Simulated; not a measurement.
# PaH (rocksalt): other levels of theory at one geometry

The task here is to estimate one member of a computed series from the others.

Program: an electronic-structure code. Level of theory: DFT at several levels, plane waves, PAW. These are calculated values, not measurements.

2 further runs of the same task are left out: 1 that didn't finish, 1 set aside as unsound or not needed.

### The starting structure

Symmetry: Fm-3m, No. 225, cubic system. The conventional cell has a = 4.913 Å, b = 4.913 Å, c = 4.913 Å, α = 90.00°, β = 90.00°, γ = 90.00°. Pa (site symmetry m-3m) has 6 H at 2.46 Å as nearest neighbours. Around H (site symmetry m-3m) lie 6 Pa at 2.46 Å.

Structure file:

```cif
data_structure
_symmetry_space_group_name_H-M 'P 1'
_symmetry_Int_Tables_number 1
_cell_length_a 3.4741
_cell_length_b 3.4741
_cell_length_c 3.4741
_cell_angle_alpha 60.000
_cell_angle_beta 60.000
_cell_angle_gamma 60.000
_cell_volume 29.65
loop_
_atom_site_label
_atom_site_type_symbol
_atom_site_fract_x
_atom_site_fract_y
_atom_site_fract_z
_atom_site_occupancy
Pa1 Pa 0.50000 0.50000 0.50000 1
H1 H 0.00000 0.00000 0.00000 1
```

This cell comes from an earlier session at PBE: 14.824 Å³/atom at 0.13 GPa, on a 12×12×12 mesh, metallic, no moment left.

Levels to run: PBE+SOC, moments along [001]; r²SCAN; PBEsol; LDA. Hardware: 2 threads of Arm Neoverse V2, shared host.

Set-up of the first run:

Input file input.yaml:

```yaml
crystal:
  lattice:
    - [0.0, 2.4565433871, 2.4565433871]
    - [2.4565433871, 0.0, 2.4565433871]
    - [2.4565433871, 2.4565433871, 0.0]
  atoms:
    - { symbol: Pa, position: [0.5, 0.5, 0.5], spin: 2.0, spin_axis: [0.0, 0.0, 1.0] }
    - { symbol: H, position: [0.0, 0.0, 0.0] }
basis:
  ecutwfc: 420
  ecutrho_ratio: 4
kpoints:
  mp_grid: { grid: [12, 12, 12] }
hamiltonian:
  xc: pbe
scf:
  occupations: { method: gaussian, width: 0.05 }
output:
  forces: true
  stress: true
  eigenvalues: true
  populations: true
  hubbard: { sites: [{ species: Pa, l: f }] }
  dos: { projected: true, de: 0.02 }
  write_density: true
  write_potential: true
  elf: true
  volumetric_format: npy
magnetization:
  noncollinear: true
  spin_orbit: true
```

Run with:

```console
$ dft run input.yaml --threads 2 --pin off --max-ram 3072MiB --backend cpu --events-out ev --progress --plain --runs-dir out
```

Steps of the session up to this table: PBE+SOC, moments along [001]; r²SCAN; PBEsol; LDA.

One table of the session follows, with a row left open; its other results are not shown here.

| level | pressure (GPa) |
| --- | --- |
| PBE | 0.1 |
| LDA | -6.4 |
| PBEsol | ? |
| PBE+SOC, moments along [001] | 0.0 |
| r²SCAN | 1.1 |

**Question.** Estimate the row for PBEsol.

**Answer.** pressure (GPa): -4.5. In the column «pressure (GPa)» it lies between LDA (-6.4) and PBE+SOC, moments along [001] (0.0).

The pressure runs from -6.4 GPa (LDA) to 1.1 GPa (r²SCAN); a negative pressure means that level wants a smaller cell, a positive one a larger cell. Total energies of different levels have different zeros and can't be compared.

Caveats from the session: Warnings in the runs' records: seeded moment not kept, stress scf threshold loose, stability check not made.
